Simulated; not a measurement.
# NaAuS2 (NaFeO2 type): one cell under locks on the spin (series 2), part 3 of 4

Aim: hold or release the moments of NaAuS2 (NaFeO2 type) in several ways at one fixed cell, and compare the energies. Cell and atoms stay fixed. This structure was made by substitution into a known type, so it needn't be the compound's stable form.

DFT LDA+U (U_eff = 6 eV on Au d, around-mean-field double counting), plane waves, PAW, no spin–orbit coupling unless a run says so. The steps go on from the part before.

### Step 4. Total moment locked at zero, no site moments, 0.00 μB per cell

The input, input.yaml:

```yaml
crystal:
  lattice:
    - [1.9495875, 1.12559487, 7.07774657]
    - [-1.9495875, -1.12559486, 14.15549314]
    - [0.0, -4.50237946, 14.15549314]
  atoms:
    - { symbol: Na, position: [0.5, 0.5, 0.0] }
    - { symbol: Au, position: [0.0, 0.0, 0.0] }
    - { symbol: S, position: [0.2667, 0.2667, 0.0] }
    - { symbol: S, position: [0.7333, 0.7333, 0.0] }
    - { symbol: Na, position: [0.5, 0.5, 0.5] }
    - { symbol: Au, position: [0.0, 0.0, 0.5] }
    - { symbol: S, position: [0.2667, 0.2667, 0.5] }
    - { symbol: S, position: [0.7333, 0.7333, 0.5] }
basis:
  ecutwfc: 420
  ecutrho_ratio: 4
kpoints:
  mp_grid: { grid: [6, 6, 6] }
hamiltonian:
  xc: lda
  hubbard:
    sites: [{ site: 1, l: d, u_eff: 6.0 }, { site: 5, l: d, u_eff: 6.0 }]
    double_counting: amf
scf:
  occupations: { method: gaussian, width: 0.05 }
  lower_state_search: "off"
  max_iter: 150
output:
  forces: true
  stress: true
  eigenvalues: true
  populations: true
  hubbard: { sites: [{ site: 1, l: d }, { site: 5, l: d }] }
magnetization:
  spin_polarized: true
  initial_magnetization: 0.0
  spin_locking: { lock_magnetization: hard }
```

The lock stays on to the end, so the result is a constrained state.

Command:

```
$ dft run input.yaml --threads 4 --pin off --max-ram 6144MiB --backend cpu --events-out ev --progress --plain --runs-dir out
```

Log:

```text
Warning: output.stress: scf.convergence.dr2_threshold = 1e-7 eV (the SCF's general default) is looser than the 8e-10 eV advised for a printed stress (1e-10 eV for each atom of the cell: 8). What an SCF threshold leaves in a stress goes as its square root, and in the free energy as the threshold itself, and one threshold admits the most on a small cell: of the crystals measured, under no hybrid functional and no lock of the moments, on runs that ended without the residual-converged pass, on stresses that held no estimate of that error, the worst erred by over 100 MPa in a component at 1e-7 eV an atom and by under 5 at 1e-10. Set scf.convergence.dr2_threshold to 8e-10 eV or tighter. The threshold is an SCF's pass mark: one that does not reach it within its budget of iterations ends unconverged, or closes short of it on a stop that the run arms, and scf.convergence.dr2_threshold's page says what that costs each kind of run
Warning: RAYON_NUM_THREADS=4 ignored (pool sized by the plan → 4); use --threads N
basis.fft_grid_basis auto: the FFT boxes are laid along the combinations [[1, 0, 0], [0, 1, -1], [-2, 1, 0]] of the cell's own vectors, 7.427, 3.899 and 6.754 Å long. The dense box has 50×27×48 points. Along the cell's own vectors, as sized, it would have 50×96×100, 7.41 times as many. Of the 8 symmetry operations that the crystal satisfies within crystal.symmetry.tolerance (time reversal apart; of a slab, those that keep its plane) the dense box along the cell's own vectors carries 4, and the one as laid loses 2 of those. basis.fft_grid_basis: typed keeps the cell's own vectors: state it where this run's energies or levels are differenced outside the engine with another run's, or held beside a run that keeps those vectors.
Na: projections on atomic orbitals take those of the free atom [He] 2s2 2p6 3s1, of charge +0.00 (hamiltonian.pseudopotentials.projection_atoms); the dataset's partial waves leave at most 1.8e-8 of an orbital's norm unspanned inside its sphere
Au: projections on atomic orbitals take those of the free atom [Kr 4d10 4f14] 5s2 5p6 5d10 6s1, of charge +0.00 (hamiltonian.pseudopotentials.projection_atoms); the dataset's partial waves leave at most 9.9e-5 of an orbital's norm unspanned inside its sphere
S: projections on atomic orbitals take those of the free atom [Ne] 3s2 3p4, of charge +0.00 (hamiltonian.pseudopotentials.projection_atoms); the dataset's partial waves leave at most 1.6e-7 of an orbital's norm unspanned inside its sphere
Engine: dft, aarch64-unknown-linux-gnu
Pseudopotentials: kind: paw
Pseudopotential: Na, paw, valence charge 9, recommended cutoff 420 eV (normal), Na.paw
Pseudopotential: Au, paw, valence charge 19, recommended cutoff 420 eV (normal), Au.paw
Pseudopotential: S, paw, valence charge 6, recommended cutoff 420 eV (normal), S.paw
Functional definition: SPW92
  exchange = slater_x
  correlation = pw_c
Crystal: 8 atoms, lattice volume = 186.381 Å³
Basis set: ecut = 420 eV, 3635 PW (Γ), FFT grids on a1, a2−a3, −2a1+a2
Bands: 48, of which v1, the nominal top of the filled ones, is band 40 counted from 1 (39 counted from 0)
Symmetry: 8 space group operations
Space group: R-3m (ITA 166), of the structure as read, at distance tolerance 5.7e-5 Å
k-points: 80 of 216
Non-local potential: Na, projectors of the file, l = 0: 3, l = 1: 2, l = 2: 1
Non-local potential: Au, projectors of the file, l = 0: 3, l = 1: 2, l = 2: 2, l = 3: 1
Non-local potential: S, projectors of the file, l = 0: 2, l = 1: 2, l = 2: 2
PAW form: soft (Blöchl's): semilocal exchange-correlation on the pseudo side does not see the compensation charge
PAW frozen core: Na, regenerated for the run's functional, and the local potential with it (the file was generated under x = pbe(κ = 0.804, μ = 0.2195149727645171), c = pbe(β = 0.06672455060314922))
PAW frozen core: Au, regenerated for the run's functional, and the local potential with it (the file was generated under x = pbe(κ = 0.804, μ = 0.2195149727645171), c = pbe(β = 0.06672455060314922))
PAW frozen core: S, regenerated for the run's functional, and the local potential with it (the file was generated under x = pbe(κ = 0.804, μ = 0.2195149727645171), c = pbe(β = 0.06672455060314922))
PAW one-centre angular grid: Na, 110 points (default); XC on 64 Gauss nodes
PAW one-centre angular grid: Au, 590 points (default); XC on 64 Gauss nodes
PAW one-centre angular grid: S, 110 points (default); XC on 64 Gauss nodes
Initial density: superposition of atomic densities (chi_scale 0.1, normalization cell, long waves kept (reshape's long-wave potential 0.26 eV rms))
Initial wavefunctions: pseudopotential atomic-orbital guess
Functional: x = slater, c = lda
SCF iter   1: F=—  HF=-32157.784989 eV  |F-HF|=—  |Δ(HF+E_count)|=         —  Δρ=7.07e-2 (↑7.07e-2 ↓7.07e-2)  dr2=1.10e2  dr2_m=0.00e0  M=0.000 μB ∫|m|=0.000 μB  β_m=0.30  ethr=3.10e-3  ⟨swp⟩=7.3  Hψ=13970  notcnv=0
preconditioner: auto → Kerker (q_TF=auto, 2.370 Å⁻¹)  [metal: Δε(μ)=0.010 eV  Ē_g=6.691 eV  σ=0.050 eV  W_gap=0.11  n_scr=38 (ndim 8)  ℏωp=18.8 eV  f_vac=0.002  D(μ)=9.50/eV (n_scr^D=86)]
spin=Collinear: Kerker preconditioning applied to the charge; magnetization (m = ρ↑ − ρ↓) channel mixes plain (no charge-response kernel on spin).
SCF iter   2: F=—  HF=-32147.703135 eV  |F-HF|=—  |Δ(HF+E_count)|=    1.01e1  Δρ=2.75e-2 (↑2.75e-2 ↓2.75e-2)  dr2=2.55e1  dr2_m=0.00e0  M=0.000 μB ∫|m|=0.000 μB  β_m=0.38  ethr=3.10e-3  ⟨swp⟩=3.0  Hψ=10804  notcnv=0  defer=189
SCF iter   3: F=—  HF=-32144.548497 eV  |F-HF|=—  |Δ(HF+E_count)|=    3.15e0  Δρ=1.27e-2 (↑1.27e-2 ↓1.27e-2)  dr2=7.52e0  dr2_m=0.00e0  M=0.000 μB ∫|m|=0.000 μB  β_m=0.60  ethr=3.10e-3  ⟨swp⟩=3.1  Hψ=6988  notcnv=0  defer=199
SCF iter   4: F=—  HF=-32142.789346 eV  |F-HF|=—  |Δ(HF+E_count)|=    1.76e0  Δρ=6.96e-3 (↑6.96e-3 ↓6.96e-3)  dr2=6.17e-1  dr2_m=0.00e0  M=0.000 μB ∫|m|=0.000 μB  β_m=0.77  ethr=3.10e-3  ⟨swp⟩=4.5  Hψ=8216  notcnv=0  defer=204
SCF iter   5: F=—  HF=-32142.619480 eV  |F-HF|=—  |Δ(HF+E_count)|=   1.70e-1  Δρ=2.18e-3 (↑2.18e-3 ↓2.18e-3)  dr2=7.89e-2  dr2_m=0.00e0  M=0.000 μB ∫|m|=0.000 μB  β_m=0.88  ethr=7.71e-4  ⟨swp⟩=2.5  Hψ=6191  notcnv=0  defer=210
SCF iter   6: F=—  HF=-32142.607226 eV  |F-HF|=—  |Δ(HF+E_count)|=   1.23e-2  Δρ=1.52e-3 (↑1.52e-3 ↓1.52e-3)  dr2=4.04e-2  dr2_m=0.00e0  M=0.000 μB ∫|m|=0.000 μB  β_m=0.94  ethr=9.87e-5  ⟨swp⟩=2.1  Hψ=5863  notcnv=0  defer=207
SCF iter   7: F=—  HF=-32142.600770 eV  |F-HF|=—  |Δ(HF+E_count)|=   6.46e-3  Δρ=3.86e-4 (↑3.86e-4 ↓3.86e-4)  dr2=3.59e-3  dr2_m=0.00e0  M=0.000 μB ∫|m|=0.000 μB  β_m=0.97  ethr=5.05e-5  ⟨swp⟩=2.4  Hψ=5194  notcnv=0  defer=207
SCF iter   8: F=—  HF=-32142.600237 eV  |F-HF|=—  |Δ(HF+E_count)|=   5.33e-4  Δρ=1.22e-4 (↑1.22e-4 ↓1.22e-4)  dr2=2.63e-4  dr2_m=0.00e0  M=0.000 μB ∫|m|=0.000 μB  β_m=0.99  ethr=4.48e-6  ⟨swp⟩=2.0  Hψ=4323  notcnv=0  defer=207
SCF iter   9: F=—  HF=-32142.600229 eV  |F-HF|=—  |Δ(HF+E_count)|=   8.00e-6  Δρ=4.94e-5 (↑4.94e-5 ↓4.94e-5)  dr2=2.85e-5  dr2_m=0.00e0  M=0.000 μB ∫|m|=0.000 μB  β_m=0.99  ethr=3.28e-7  ⟨swp⟩=2.3  Hψ=5795  notcnv=0  defer=207
SCF iter  10: F=—  HF=-32142.600235 eV  |F-HF|=—  |Δ(HF+E_count)|=   5.84e-6  Δρ=1.17e-5 (↑1.17e-5 ↓1.17e-5)  dr2=2.47e-6  dr2_m=0.00e0  M=0.000 μB ∫|m|=0.000 μB  β_m=1.00  ethr=3.56e-8  ⟨swp⟩=2.3  Hψ=6698  notcnv=0  defer=207
SCF iter  11: F=—  HF=-32142.600235 eV  |F-HF|=—  |Δ(HF+E_count)|=   2.80e-8  Δρ=4.73e-6 (↑4.73e-6 ↓4.73e-6)  dr2=2.74e-7  dr2_m=0.00e0  M=0.000 μB ∫|m|=0.000 μB  β_m=1.00  ethr=3.09e-9  ⟨swp⟩=2.9  Hψ=6610  notcnv=0  defer=207
SCF iter  12: F=-32142.600235 eV  HF=-32142.600235 eV  |F-HF|=1.14e-8  |Δ(HF+E_count)|=   1.22e-8  Δρ=1.58e-6 (↑1.58e-6 ↓1.58e-6)  dr2=2.33e-8  dr2_m=0.00e0  M=0.000 μB ∫|m|=0.000 μB  ethr=1.25e-10  ⟨swp⟩=12.8  Hψ=17419  notcnv=0
SCF 1 converged in 12 iterations: F = -32142.600235 eV  dr2 = 2.33e-8
SCF converged after 12 iterations
Stability checked in part: among states of this total moment the steps that led to this state did not find it unstable. No probe was made; neither looks for a lower state of another moment (fixed_total_moment; see scf.lower_state_search)
Magnetization: 0.0000 μB (40.0000 up, 40.0000 down)
Absolute magnetization: 0.0000 μB (∫|ρ↑−ρ↓|)
Spin contamination: 0.0000 ħ² per cell (⟨S²⟩ above its minimum at these occupations)
Per-site moments (μB) at R_I (Å): [(0.0, 1.2767102289592942), (0.0, 1.0967871425415123), (0.0, 1.0967871425415125), (0.0, 1.0967871425415125), (0.0, 1.2767102289592946), (0.0, 1.0967871425415125), (0.0, 1.0967871425415125), (0.0, 1.0967871425415123)]
Free energy (F): -32142.600235 eV
Harris-Foulkes:  -32142.600235 eV  (|F-HF|=1.14e-8)
Internal energy: -32142.584983 eV  (E = F + TS)
E sigma→0 (E₀):  -32142.592609 eV
Entropy (-TS):   -0.015252 eV (-1.906 meV/atom)
Fermi energy:    6.083541 (↑ 6.083541, ↓ 6.083541) eV
--- Per-component energies (eV) ---
  E_band       = -1342.133548
  E_kinetic    = 1857.624758
  E_local      = -9800.411439  (includes V_loc(G=0)·N_el)
  E_nonlocal   = 513.636579
  E_hartree    = 3954.470675
  E_xc         = -904.731227
  E_vxc        = -987.240869  (∫ρ·V_xc dr)
  E_hubbard    = -0.254405  (on-site DFT+U / exact-exchange correction)
  E_vhub       = -0.508814  (the Hubbard potential's part of the band-sum identity)
  E_paw        = -21609.144180  (= ΣΔE_a)
  E_vpaw       = -834.172385  (= ΣTr[D̂ρ^β])
  E_aug_tail   = 0.002484  (compensation charges beyond the density's cutoff)
  E_ewald      = -6155.718235
  E_core_change = 1.940006  (= ΣΔE_core)
  E_smearing   = -0.015252  (= −TS)
  E_closure    = -0.000000  (closes the sum)
  Σ components = -32142.600235   (vs F -32142.600235, Δ=0.00e0)
DFT+U double counting: amf (around mean field; hamiltonian.hubbard.double_counting)
--- Forces (eV/Å), atoms counted from 1 ---
  atom   1  Na     0.00000000     0.00000000     0.00000000
  atom   2  Au     0.00000000     0.00000000     0.00000000
  atom   3  S      0.08164765     0.04713929     0.92087909
  atom   4  S     -0.08164765    -0.04713929    -0.92087909
  atom   5  Na     0.00000000     0.00000000    -0.00000000
  atom   6  Au     0.00000000     0.00000000     0.00000000
  atom   7  S      0.08164765     0.04713929     0.92087909
  atom   8  S     -0.08164765    -0.04713929    -0.92087909
  max |Σ_I F_I| component: 1.39e-17 eV/Å
--- Stress (GPa, compression-positive) ---
      -10.229131      -0.351444      -0.388240
       -0.351444      -9.823319      -0.224151
       -0.388240      -0.224151     -10.612412
  P = ⅓ Tr σ = -10.2216 GPa (-102.216 kbar)
--- Band table (eV; the first three rows and the last of 160) ---
  k-point 0 ↑: bands = ["-99.7093", "-99.7092", "-51.0280", "-51.0256", "-50.9817", "-50.9809", "-50.9626", "-50.9624", "-45.1413", "-45.1406", "-17.6628", "-17.6482", "-17.6443", "-17.6438", "-17.6278", "-17.6243", "-6.9495", "-5.9400", "-5.9019", "-5.8877", "0.2185", "0.4937", "1.1120", "1.1514", "1.3813", "1.4989", "1.9918", "2.0266", "2.1963", "2.2640", "2.4265", "2.6864", "2.9228", "3.8653", "3.8925", "4.7425", "4.9970", "5.0165", "6.3817", "6.5599", "6.6824", "6.6843", "7.3363", "8.0768", "9.8110", "10.2030", "11.6634", "11.6710"]
  k-point 1 ↑: bands = ["-99.7093", "-99.7092", "-51.0278", "-51.0257", "-50.9821", "-50.9815", "-50.9626", "-50.9623", "-45.1412", "-45.1406", "-17.6613", "-17.6511", "-17.6473", "-17.6452", "-17.6271", "-17.6240", "-6.7999", "-5.8914", "-5.8862", "-5.8725", "0.4512", "0.6743", "1.0725", "1.2672", "1.2717", "1.5166", "1.9171", "1.9237", "1.9656", "2.1880", "2.3466", "2.7483", "2.7605", "3.8118", "3.9393", "4.3647", "4.8514", "4.8772", "6.0557", "6.1154", "6.2543", "6.4592", "8.2698", "8.6784", "10.4392", "10.9682", "11.0091", "11.6740"]
  k-point 2 ↑: bands = ["-99.7092", "-99.7092", "-51.0273", "-51.0261", "-50.9830", "-50.9826", "-50.9624", "-50.9623", "-45.1409", "-45.1405", "-17.6572", "-17.6567", "-17.6546", "-17.6480", "-17.6256", "-17.6238", "-6.4206", "-5.8541", "-5.8487", "-5.8444", "1.0014", "1.0518", "1.0811", "1.1182", "1.1244", "1.3389", "1.6984", "1.8447", "1.9504", "1.9889", "2.1474", "2.4385", "3.3154", "3.6592", "3.7115", "3.7850", "4.0665", "4.7110", "5.8325", "5.8544", "5.9646", "6.1416", "9.3504", "9.5829", "10.0522", "11.2432", "11.4488", "11.9624"]
  k-point 79 ↓: bands = ["-99.7092", "-99.7092", "-51.0268", "-51.0268", "-50.9813", "-50.9813", "-50.9625", "-50.9625", "-45.1410", "-45.1410", "-17.6536", "-17.6536", "-17.6460", "-17.6460", "-17.6261", "-17.6261", "-6.5087", "-6.5087", "-5.8831", "-5.8831", "0.8389", "0.8389", "1.2610", "1.2610", "1.3864", "1.3864", "1.5892", "1.5892", "1.8627", "1.8627", "2.5328", "2.5328", "4.1145", "4.1145", "4.5825", "4.5825", "4.6262", "4.6262", "5.2382", "5.2382", "6.5009", "6.5009", "9.3050", "9.3050", "10.6652", "10.6652", "11.4175", "11.4175"]
Occupation matrices written to <dir>
--- Löwdin populations: 8 sites ---
  site symbol       q [e]    m [muB]
     0     Na      8.4089     0.0000
     1     Au     18.2242     0.0000
     2      S      6.5755     0.0000
     3      S      6.5755     0.0000
     4     Na      8.4089     0.0000
     5     Au     18.2242     0.0000
     6      S      6.5755     0.0000
     7      S      6.5755     0.0000
  spilling = 0.005393 (of n_electrons = 80.000000)
--- Occupation matrices: 2 shells (run DFT+U table (all-electron-ortho-atomic); ε = 3.66e-3) ---
  Au1 d_5D: site group D3d (-3m); on the run's cell C2h (2/m)
  Au1 d_5D up     Tr n = 4.7036  λ = 0.851 0.872 0.993 0.993 0.994  [xz 0.48 (Eg 1.00) Eg(1.00)/Ag(1.00) | yz 0.48 (Eg 1.00) Eg(1.00)/Bg(1.00) | 3× z2 0.33 (T2g 1.00) Eg(0.67)/Ag(0.67)]
  Au1 d_5D dn     Tr n = 4.7036  λ = 0.851 0.872 0.993 0.993 0.994  [xz 0.48 (Eg 1.00) Eg(1.00)/Ag(1.00) | yz 0.48 (Eg 1.00) Eg(1.00)/Bg(1.00) | 3× z2 0.33 (T2g 1.00) Eg(0.67)/Ag(0.67)]
  Au5 d_5D: site group D3d (-3m); on the run's cell C2h (2/m)
  Au5 d_5D up     Tr n = 4.7036  λ = 0.851 0.872 0.993 0.993 0.994  [xz 0.48 (Eg 1.00) Eg(1.00)/Ag(1.00) | yz 0.48 (Eg 1.00) Eg(1.00)/Bg(1.00) | 3× z2 0.33 (T2g 1.00) Eg(0.67)/Ag(0.67)]
  Au5 d_5D dn     Tr n = 4.7036  λ = 0.851 0.872 0.993 0.993 0.994  [xz 0.48 (Eg 1.00) Eg(1.00)/Ag(1.00) | yz 0.48 (Eg 1.00) Eg(1.00)/Bg(1.00) | 3× z2 0.33 (T2g 1.00) Eg(0.67)/Ag(0.67)]
  Tr n, λ and their labels are of the run-group-symmetrised matrices; stabiliser: 16 of 16 elements of G0×{1,Θ} (closed), max defect 3.6e-15 at τ = 7.8e-4
```

Wall time 36 s (4 threads of Arm Neoverse N1, shared host); peak memory 1.4 GiB.

It ends with no gap, pressure -10.2 GPa, no moment over 0.05 μB in any sphere, largest force component 0.92 eV/Å, 8 symmetry operations imposed.

The shells' filling, with natural orbitals sorted by occupation:

```csv
shell,channel,electrons,over 0.8,0.2 to 0.8,under 0.2
Au 5d (atom 2),up,4.70,5,0,0
Au 5d (atom 2),down,4.70,5,0,0
```

(Part 3 of 4 ends here.)
